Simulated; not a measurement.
# TiMn2: from a guess to a relaxed structure, part 2 of 3

The task: take a trial cell of TiMn2 to zero force and stress.

DFT PBE, scalar-relativistic, plane waves, PAW.

## 4. Full relaxation

The end of the coarse run is made exact in the group found at a tolerance of 0.06 Å and reduced to its primitive cell.

input.yaml

```yaml
crystal:
  lattice:
    - [-4.6888459694, 4.6888459694, 1.3324055953]
    - [4.6888459694, -4.6888459694, 1.3324055953]
    - [4.6888459694, 4.6888459694, -1.3324055953]
  atoms:
    - { symbol: Ti, position: [0.75, 0.25, 0.5], spin: -0.95 }
    - { symbol: Ti, position: [0.0, 0.0, 0.0], spin: -0.95 }
    - { symbol: Mn, position: [0.875, 0.125, 0.75], spin: 3.44 }
    - { symbol: Mn, position: [0.375, 0.125, 0.25], spin: 3.44 }
    - { symbol: Mn, position: [0.875, 0.625, 0.75], spin: 3.44 }
    - { symbol: Mn, position: [0.875, 0.125, 0.25], spin: 3.44 }
basis:
  ecutwfc: 420
kpoints:
  mp_grid: { grid: [14, 14, 14] }
hamiltonian:
  xc: pbe
scf:
  occupations: { method: gaussian, width: 0.1 }
output:
  forces: true
  stress: true
  eigenvalues: true
  populations: true
magnetization:
  spin_polarized: true
relax:
  adjacent_minimum: "off"
  f_tol: 0.01
  max_steps: 80
  cell: { stress_tol: 0.05 }
```

The run is started by

```bash
$ dft run input.yaml --threads 4 --pin off --max-ram 8192MiB --backend cpu --events-out ev --progress --plain --runs-dir out
```

The log of the run:

```text
Warning: RAYON_NUM_THREADS=4 ignored (pool sized by the plan → 4); use --threads N
basis.fft_grid_basis auto: the FFT boxes are laid along the combinations [[1, 1, 0], [0, 1, 0], [0, 0, 1]] of the cell's own vectors, 2.665, 6.764 and 6.764 Å long. The dense box has 18×48×48 points. Along the cell's own vectors, as sized, it would have 48×48×48, 2.67 times as many. Of the 16 symmetry operations that the crystal satisfies within crystal.symmetry.tolerance (time reversal apart; of a slab, those that keep its plane) the dense box along the cell's own vectors carries 16, and the one as laid loses 14 of those. basis.fft_grid_basis: typed keeps the cell's own vectors: state it where this run's energies or levels are differenced outside the engine with another run's, or held beside a run that keeps those vectors.
Engine: dft, x86_64-unknown-linux-gnu
Pseudopotentials: kind: paw
Pseudopotential: Ti, paw, valence charge 12, recommended cutoff 420 eV (normal), Ti.paw
Pseudopotential: Mn, paw, valence charge 15, recommended cutoff 420 eV (normal), Mn.paw
Functional definition: PBE
  parameter kappa = 0.804
  parameter beta = 0.06672455060314922
  exchange = pbe_x(kappa = kappa, mu = beta*pi^2/3)
  correlation = pbe_c(beta = beta)
Crystal: 6 atoms, lattice volume = 117.173 Å³
Basis set: ecut = 420 eV, 2301 PW (Γ), FFT grids on a1+a2, a2, a3, exchange–correlation on 36×96×96 points (8 copies of the dense FFT grid, shifted against one another)
Bands: 60, of which v1, the nominal top of the filled ones, is band 42 counted from 1 (41 counted from 0)
Symmetry: 16 space group operations
Space group: I41/amd (ITA 141), of the structure as read, at distance tolerance 4.9e-5 Å
Magnetic group: BNS 141.551 (UNI 1211), of the structure as read, at distance tolerance 4.9e-5 Å
k-points: 244 of 2744
Non-local potential: Ti, projectors of the file, l = 0: 3, l = 1: 2, l = 2: 3, l = 3: 1
Non-local potential: Mn, projectors of the file, l = 0: 3, l = 1: 2, l = 2: 3, l = 3: 1
PAW form: soft (Blöchl's): semilocal exchange-correlation on the pseudo side does not see the compensation charge
PAW one-centre angular grid: Ti, 590 points (default); XC on 64 Gauss nodes
PAW one-centre angular grid: Mn, 590 points (default); XC on 64 Gauss nodes
Initial density: superposition of atomic densities (chi_scale 0.1, normalization cell)
Starting moments: Σ|m| = 15.66 μB on 6 of 6 sites
Initial wavefunctions: pseudopotential atomic-orbital guess
Functional: x = pbe(κ = 0.804, μ = 0.2195149727645171), c = pbe(β = 0.06672455060314922)
SCF iter   1: F=—  HF=-20584.284477 eV  |F-HF|=—  |Δ(HF+E_count)|=         —  Δρ=3.36e-2 (↑2.01e-2 ↓3.36e-2)  dr2=2.79e0  dr2_m=5.32e-1  M=12.012 μB ∫|m|=15.596 μB  β_m=0.30  ethr=3.10e-3  ⟨swp⟩=4.7  Hψ=91583  notcnv=0
Mixer restart at iter 1: flushing history
preconditioner: auto → Kerker (q_TF=auto, 2.581 Å⁻¹)  [metal: Δε(μ)=0.001 eV  Ē_g=4.273 eV  σ=0.100 eV  W_gap=0.01  n_scr=28 (ndim 8)  ℏωp=20.6 eV  f_vac=0.004  D(μ)=6.41/eV (n_scr^D=68)]
spin=Collinear: Kerker preconditioning applied to the charge; magnetization (m = ρ↑ − ρ↓) channel mixes plain (no charge-response kernel on spin).
SCF iter   2: F=—  HF=-20585.657339 eV  |F-HF|=—  |Δ(HF+E_count)|=    1.37e0  Δρ=2.57e-2 (↑1.79e-2 ↓2.57e-2)  dr2=2.17e0  dr2_m=3.23e-1  M=11.957 μB ∫|m|=15.780 μB  β_m=0.65  ethr=3.10e-3  ⟨swp⟩=1.2  Hψ=33886  notcnv=0  defer=343
SCF iter   3: F=—  HF=-20588.140564 eV  |F-HF|=—  |Δ(HF+E_count)|=    2.48e0  Δρ=1.10e-2 (↑1.10e-2 ↓8.45e-3)  dr2=6.98e-1  dr2_m=3.47e-2  M=11.498 μB ∫|m|=16.155 μB  β_m=0.63  ethr=2.58e-3  ⟨swp⟩=2.8  Hψ=45903  notcnv=0  defer=3293
SCF iter   4: F=—  HF=-20587.899211 eV  |F-HF|=—  |Δ(HF+E_count)|=   2.41e-1  Δρ=6.06e-3 (↑4.94e-3 ↓6.06e-3)  dr2=2.40e-1  dr2_m=1.14e-2  M=11.367 μB ∫|m|=16.303 μB  β_m=0.80  ethr=8.31e-4  ⟨swp⟩=2.7  Hψ=44316  notcnv=0  defer=3363
SCF iter   5: F=—  HF=-20587.933786 eV  |F-HF|=—  |Δ(HF+E_count)|=         —  Δρ=3.02e-3 (↑3.02e-3 ↓2.73e-3)  dr2=4.33e-2  dr2_m=3.53e-3  M=11.225 μB ∫|m|=16.314 μB  β_m=0.80  ethr=2.86e-4  ⟨swp⟩=2.0  Hψ=42577  notcnv=0  defer=3367
Mixer restart at iter 5: flushing history
SCF iter   6: F=—  HF=-20587.931624 eV  |F-HF|=—  |Δ(HF+E_count)|=   2.16e-3  Δρ=1.45e-3 (↑1.45e-3 ↓1.29e-3)  dr2=2.01e-2  dr2_m=2.76e-4  M=11.239 μB ∫|m|=16.329 μB  β_m=0.90  ethr=5.16e-5  ⟨swp⟩=2.4  Hψ=42934  notcnv=0  defer=3389
SCF iter   7: F=—  HF=-20587.932360 eV  |F-HF|=—  |Δ(HF+E_count)|=   7.37e-4  Δρ=2.18e-3 (↑2.18e-3 ↓1.19e-3)  dr2=1.28e-2  dr2_m=5.78e-4  M=11.226 μB ∫|m|=16.321 μB  β_m=0.81  ethr=2.39e-5  ⟨swp⟩=2.2  Hψ=44386  notcnv=0  defer=3367
SCF iter   8: F=—  HF=-20587.931803 eV  |F-HF|=—  |Δ(HF+E_count)|=   5.57e-4  Δρ=6.92e-4 (↑6.92e-4 ↓4.91e-4)  dr2=1.77e-3  dr2_m=1.62e-4  M=11.241 μB ∫|m|=16.354 μB  β_m=0.78  ethr=1.53e-5  ⟨swp⟩=2.2  Hψ=45713  notcnv=0  defer=3390
SCF iter   9: F=—  HF=-20587.931804 eV  |F-HF|=—  |Δ(HF+E_count)|=   8.89e-7  Δρ=2.36e-4 (↑2.36e-4 ↓2.22e-4)  dr2=3.49e-4  dr2_m=2.34e-5  M=11.243 μB ∫|m|=16.354 μB  β_m=0.89  ethr=2.11e-6  ⟨swp⟩=2.1  Hψ=38601  notcnv=0  defer=3393
SCF iter  10: F=—  HF=-20587.931853 eV  |F-HF|=—  |Δ(HF+E_count)|=   4.94e-5  Δρ=2.00e-4 (↑5.66e-5 ↓2.00e-4)  dr2=8.01e-5  dr2_m=7.10e-6  M=11.245 μB ∫|m|=16.351 μB  β_m=0.95  ethr=4.16e-7  ⟨swp⟩=2.0  Hψ=38132  notcnv=0  defer=3389
SCF iter  11: F=—  HF=-20587.931898 eV  |F-HF|=—  |Δ(HF+E_count)|=   4.47e-5  Δρ=9.99e-5 (↑2.18e-5 ↓9.99e-5)  dr2=2.04e-5  dr2_m=2.19e-6  M=11.245 μB ∫|m|=16.347 μB  β_m=0.97  ethr=9.54e-8  ⟨swp⟩=2.0  Hψ=37349  notcnv=0  defer=3376
SCF iter  12: F=—  HF=-20587.931901 eV  |F-HF|=—  |Δ(HF+E_count)|=   3.15e-6  Δρ=2.95e-5 (↑1.76e-5 ↓2.95e-5)  dr2=3.85e-6  dr2_m=6.99e-8  M=11.244 μB ∫|m|=16.346 μB  β_m=0.99  ethr=2.43e-8  ⟨swp⟩=2.0  Hψ=41301  notcnv=0  defer=3372
SCF iter  13: F=—  HF=-20587.931902 eV  |F-HF|=—  |Δ(HF+E_count)|=   5.50e-7  Δρ=1.38e-5 (↑1.38e-5 ↓1.10e-5)  dr2=8.16e-7  dr2_m=5.97e-9  M=11.244 μB ∫|m|=16.346 μB  β_m=0.99  ethr=4.59e-9  ⟨swp⟩=2.0  Hψ=35059  notcnv=0  defer=3373
SCF iter  14: F=—  HF=-20587.931902 eV  |F-HF|=—  |Δ(HF+E_count)|=   1.72e-8  Δρ=1.24e-6 (↑1.24e-6 ↓8.27e-7)  dr2=4.17e-9  dr2_m=3.22e-10  M=11.245 μB ∫|m|=16.346 μB  β_m=1.00  ethr=9.71e-10  ⟨swp⟩=2.0  Hψ=37739  notcnv=0  defer=3372
SCF iter  15: F=-20587.931902 eV  HF=-20587.931902 eV  |F-HF|=8.73e-11  |Δ(HF+E_count)|=   1.57e-9  Δρ=3.30e-7 (↑3.30e-7 ↓2.24e-7)  dr2=3.07e-10  dr2_m=3.13e-11  M=11.245 μB ∫|m|=16.346 μB  ethr=4.97e-12  ⟨swp⟩=7.5  Hψ=110218  notcnv=0
SCF 1 converged in 15 iterations: F = -20587.931902 eV  dr2 = 3.07e-10
relax step   1: F+E_penalty+E_count = -20587.93190183 eV  Δ(F+E_penalty+E_count) = +0.000e0 eV  max|allowed force component| = 1.879e-18 eV/Å  Δτ_max = 0.0000 Å  P = +0.095 GPa  Ω = 117.173 Å³  (15 SCF iters, dr2 threshold 1.00e-7 eV, accepted)
[... 16 lines left out ...]
relax step   2: F+E_penalty+E_count = -20587.93224815 eV  Δ(F+E_penalty+E_count) = -3.463e-4 eV  max|allowed force component| = 1.735e-28 eV/Å  Δτ_max = 0.0000 Å  P = +0.103 GPa  Ω = 117.209 Å³  energy of the carried Pulay correction = -7.043e-6 eV  (8 SCF iters, dr2 threshold 1.62e-7 eV, accepted)
[... 14 lines left out ...]
relax step   3: F+E_penalty+E_count = -20587.93235471 eV  Δ(F+E_penalty+E_count) = -1.066e-4 eV  max|allowed force component| = 1.301e-18 eV/Å  Δτ_max = 0.0000 Å  P = -0.004 GPa  Ω = 117.520 Å³  energy of the carried Pulay correction = -7.648e-5 eV  (10 SCF iters, dr2 threshold 7.06e-8 eV, accepted)
[... 11 lines left out ...]
relax step   4: F+E_penalty+E_count = -20587.93242968 eV  Δ(F+E_penalty+E_count) = -7.498e-5 eV  max|allowed force component| = 4.626e-18 eV/Å  Δτ_max = 0.0000 Å  P = -0.005 GPa  Ω = 117.520 Å³  stress off target by 6.18e-3 GPa  SCF on the basis re-selected at this cell (its energy is not comparable with the rows above)  (7 SCF iters)
basis re-selected at this cell: Δ(F+E_penalty+E_count) = -7.498e-5 eV, ΔP = -0.000 GPa vs the last step (what re-selecting the basis moved, of the pressure what is left beyond the Pulay correction that the steps carried, after the strain that the cell walked since its last selection, with what the two solves' SCF thresholds leave and, on support functions, any second-order correction that the steps lacked; it is no measure of the basis error at this ecutwfc). This SCF's stress stands 6.18e-3 GPa from its target on what of the cell is left free (relax.cell.stress_tol is 5.00e-2 GPa) and its largest allowed force component is 4.63e-18 eV/Å (relax.f_tol is 1.00e-2 eV/Å): within both
SCF converged after 7 iterations
Magnetization: 11.2650 μB (47.6325 up, 36.3675 down)
Absolute magnetization: 16.4022 μB (∫|ρ↑−ρ↓|, with the PAW one-centre terms)
Spin contamination: 1.7192 ħ² per cell (⟨S²⟩ above its minimum at these occupations)
Per-site moments (μB) at R_I (Å): [(-0.878826396773973, 0.9788756119364963), (-0.8788263967739738, 0.9788756119364963), (3.136154583929771, 0.9788756119364963), (3.1361545839297738, 0.9788756119364971), (3.1361545839297715, 0.9788756119364966), (3.1361545839297715, 0.9788756119364963)]
Free energy (F): -20587.932430 eV
Harris-Foulkes:  -20587.932430 eV  (|F-HF|=0.00e0)
Internal energy: -20587.904290 eV  (E = F + TS)
E sigma→0 (E₀):  -20587.918360 eV
Entropy (-TS):   -0.028139 eV (-4.690 meV/atom)
Fermi energy:    10.335858 eV
--- Per-component energies (eV) ---
  E_band       = -1591.667533
  E_kinetic    = 1762.459640
  E_local      = -11814.229868  (includes V_loc(G=0)·N_el)
  E_nonlocal   = 1014.083127
  E_hartree    = 4916.441541
  E_xc         = -641.648955
  E_vxc        = -815.004328  (∫ρ·V_xc dr)
  E_paw        = -7317.041122  (= ΣΔE_a)
  E_vpaw       = -1571.859284  (= ΣTr[D̂ρ^β])
  E_aug_tail   = 0.000213  (compensation charges beyond the density's cutoff)
  E_ewald      = -8507.968868
  E_smearing   = -0.028139  (= −TS)
  E_closure    = -0.000000  (closes the sum)
  Σ components = -20587.932430   (vs F -20587.932430, Δ=0.00e0)
--- Forces (eV/Å), atoms counted from 1 ---
  atom   1  Ti     0.00000000    -0.00000000     0.00000000
  atom   2  Ti     0.00000000     0.00000000     0.00000000
  atom   3  Mn     0.00000000     0.00000000     0.00000000
  atom   4  Mn     0.00000000    -0.00000000    -0.00000000
  atom   5  Mn     0.00000000     0.00000000     0.00000000
  atom   6  Mn     0.00000000     0.00000000     0.00000000
  max |Σ_I F_I| component: 3.47e-18 eV/Å
--- Stress (GPa, compression-positive) ---
       -0.003673       0.000000       0.000000
        0.000000      -0.003673       0.000000
        0.000000       0.000000      -0.006182
  P = ⅓ Tr σ = -0.0045 GPa (-0.045 kbar)
--- Band table (eV; the first three rows and the last of 488) ---
  k-point 0 ↑: bands = ["-70.2445", "-70.2436", "-70.2436", "-70.2427", "-45.4434", "-45.4308", "-39.2453", "-39.2386", "-39.2386", "-39.2316", "-38.8847", "-38.8847", "-38.8754", "-38.8705", "-38.8040", "-38.8040", "-38.8001", "-38.7986", "-21.7851", "-21.7851", "-21.7430", "-21.7430", "-21.3670", "-21.3643", "4.3475", "6.4349", "6.4349", "6.8926", "6.9218", "7.4403", "7.5019", "7.5370", "7.6850", "7.6850", "8.1329", "8.3116", "8.3116", "8.3492", "8.8730", "8.9343", "9.1156", "9.1156", "9.1443", "9.1645", "9.1645", "9.1730", "9.2152", "9.8118", "9.8118", "10.4943", "10.8634", "10.9031", "11.1613", "11.1613", "11.2939", "13.3304", "13.5372", "13.7027", "13.7027", "14.1184"]
[... 3 lines left out ...]
--- Relaxed structure (3 steps of the walk, 3 accepted, 1 SCFs on fresh bases) ---
  F+E_penalty+E_count = -20587.93242968 eV   max|allowed force component| = 4.626e-18 eV/Å   (the final SCF, on the basis selected at the relaxed cell)
  cell:  # Å, volume = 117.5196 Å³
    - [-4.699211831386892, 4.699211831386892, 1.3304549642170407]
    - [4.699211831386892, -4.699211831386892, 1.3304549642170407]
    - [4.699211831386892, 4.699211831386892, -1.3304549642170407]
  atoms:
    - { symbol: Ti, position: [0.7500000000000001, 0.24999999999999992, 0.5000000000000001] }
    - { symbol: Ti, position: [-5.1337259099264987e-36, -1.4386232487765608e-35, -1.481470706393892e-35] }
    - { symbol: Mn, position: [0.8750000000000001, 0.12499999999999999, 0.7500000000000001] }
    - { symbol: Mn, position: [0.37500000000000006, 0.12499999999999996, 0.25000000000000006] }
    - { symbol: Mn, position: [0.875, 0.625, 0.7500000000000001] }
    - { symbol: Mn, position: [0.875, 0.12499999999999989, 0.24999999999999994] }
--- Löwdin populations: 6 sites ---
  site symbol       q [e]    m [muB]
     0     Ti     12.0501    -1.4305
     1     Ti     12.0501    -1.4305
     2     Mn     14.7410     3.5693
     3     Mn     14.7410     3.5693
     4     Mn     14.7410     3.5693
     5     Mn     14.7410     3.5693
  spilling = 0.011139 (of n_electrons = 84.000000)
```

Wall time 4.2 min (4 threads of Intel Xeon Platinum 8259CL at 2.50GHz (Skylake/Cascade Lake), shared host); peak memory 2.3 GiB.

Step by step:

```csv
step,energy from step 1 (eV/cell),largest force component (eV/Å),pressure (GPa),volume (Å³)
1,0.0000,0.0000,0.09,117.17
2,-0.0003,0.0000,0.10,117.21
3,-0.0005,0.0000,0.00,117.52
4,-0.0005,0.0000,0.00,117.52
```

Step 1 is the start. Step 4 repeats the geometry before it on a plane-wave basis chosen anew for that cell, so its energy need not be comparable with the rows above.

Lengths and angles in the start's conventional setting:

|  | before | after | change |
| --- | --- | --- | --- |
| a (Å) | 9.378 | 9.398 | +0.2 % |
| b (Å) | 9.378 | 9.398 | +0.2 % |
| c (Å) | 2.665 | 2.661 | -0.1 % |
| volume (Å³/atom) | 19.53 | 19.59 | +0.3 % |
| shortest distance (Å) | 2.368 | 2.373 | +0.2 % |
| space group (0.01 Å) | I4_1/amd | I4_1/amd | same |

Forces and stress were held to the start's 16 operations: a distortion of lower symmetry was not tested.

Site by site:

| atom | moment in the atom's sphere (μB) | Löwdin electrons |
| --- | --- | --- |
| Ti1 | -0.88 | 12.05 |
| Ti2 | -0.88 | 12.05 |
| Mn3 | 3.14 | 14.74 |
| Mn4 | 3.14 | 14.74 |
| Mn5 | 3.14 | 14.74 |
| Mn6 | 3.14 | 14.74 |

The Löwdin counts miss 0.94 of the 84 electrons, which the atomic orbitals do not span, so they are no charges.

(Continued in part 3 of 3.)
